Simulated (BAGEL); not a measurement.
# RASCI/aug-cc-pVDZ (density fitting with cc-pvtz-jkfit, max holes 1, max particles 2, ras first 28, ras sizes (3, 4, 8)) run of CH5GaN2O (SMILES C=[N][Ga]([NH2])[OH])

Aim: the energy of CH5GaN2O. 

Program for the calculation: BAGEL 1.2.2.

## (1) The molecule

The species is CH5GaN2O (10 atoms), typed as a singlet with charge 0. SMILES: `C=[N][Ga]([NH2])[OH]`. The shape comes from GFN2-xTB, which is rough for such elements, and wasn't checked as a minimum.

Bond lengths: C1–N2 1.253 Å, N2–Ga3 1.909 Å, Ga3–N4 1.845 Å, Ga3–O5 1.750 Å, C1–H6 1.096 Å, C1–H7 1.092 Å, N4–H8 1.012 Å, N4–H9 1.014 Å, O5–H10 0.954 Å. Some angles: C1–N2–Ga3 120.6°, N2–Ga3–N4 120.0°, N2–Ga3–O5 116.5°, N4–Ga3–O5 123.1°, N2–C1–H6 125.9°, N2–C1–H7 118.4°, Ga3–N4–H8 116.9°, Ga3–N4–H9 119.3°, Ga3–O5–H10 128.3°, H6–C1–H7 115.7°.

## (2) A single-point energy at RASCI/aug-cc-pVDZ (density fitting with cc-pvtz-jkfit, max holes 1, max particles 2, ras first 28, ras sizes (3, 4, 8))

The input, input.json:

```json
{ "bagel" : [

{
  "title" : "molecule",
  "basis" : "aug-cc-pvdz.json",
  "df_basis" : "cc-pvtz-jkfit",
  "angstrom" : true,
  "geometry" : [
    { "atom" : "C", "xyz" : [   -0.060670,    1.604760,    1.614360 ] },
    { "atom" : "N", "xyz" : [   -0.437210,    0.444690,    1.327080 ] },
    { "atom" : "Ga", "xyz" : [    0.021740,   -0.339570,   -0.351440 ] },
    { "atom" : "N", "xyz" : [   -0.696550,   -1.967670,   -0.837040 ] },
    { "atom" : "O", "xyz" : [    0.999920,    0.633290,   -1.427960 ] },
    { "atom" : "H", "xyz" : [    0.541580,    2.261970,    0.976390 ] },
    { "atom" : "H", "xyz" : [   -0.346160,    2.018660,    2.583420 ] },
    { "atom" : "H", "xyz" : [   -1.098810,   -2.529810,   -0.097460 ] },
    { "atom" : "H", "xyz" : [   -0.172940,   -2.575360,   -1.457570 ] },
    { "atom" : "H", "xyz" : [    1.249090,    0.449040,   -2.329780 ] }
  ]
},
{ "title" : "hf" },
{ "title" : "ras", "nstate" : 3, "active" : [[28, 29, 30], [31, 32, 33, 34], [35, 36, 37, 38, 39, 40, 41, 42]], "max_holes" : 1, "max_particles" : 2, "thresh" : 1.0e-7 }

]}
```

The basis set aug-cc-pVDZ is read from a file made from the Basis Set Exchange's data (not shown).

Run with:

```console
BAGEL_NUM_THREADS=1 BAGEL input.json > input.out
```

Output:

```text
* using 1 threads per process

  ===============================================================
  ===============================================================

  *** Geometry ***

  { "atom" : "C", "xyz" : [     -0.114650,      3.032557,      3.050698 ] },
  { "atom" : "N", "xyz" : [     -0.826207,      0.840342,      2.507818 ] },
  { "atom" : "Ga", "xyz" : [      0.041083,     -0.641694,     -0.664125 ] },
[... 6 lines of this table left out ...]
  { "atom" : "H", "xyz" : [      2.360438,      0.848563,     -4.402646 ] },

  Number of auxiliary basis functions:      673

  Since a DF basis is specified, we compute 2- and 3-index integrals:
    o Being stored without compression. Storage requirement is 0.161 GB

  Number of basis functions:      173
  Number of electrons      :       64

    * METHOD: MOLECULE                             3.83

  *** RHF ***

[... 11 lines left out ...]
    * SCF iteration converged.
[... 1 line left out ...]
    * Permanent dipole moment:
[... 230 lines left out ...]
    * METHOD: RAS                                 16.95

  ===============================================================
```

Run time: 47 s. Hardware: 1 thread of Intel Xeon at 2.50GHz (Skylake/Cascade Lake), shared host; peak memory 0.4 GiB.

The roots found:

| excited state | energy (eV) |
| --- | --- |
| 1 | 6.315 |
| 2 | 7.260 |

## (3) Results

Level: RASCI/aug-cc-pVDZ (density fitting with cc-pvtz-jkfit, max holes 1, max particles 2, ras first 28, ras sizes (3, 4, 8)).

```
                       quantity           value
energy of the lowest of 3 roots  -2147.82885 Eh
       lowest excitation energy         6.31 eV
```
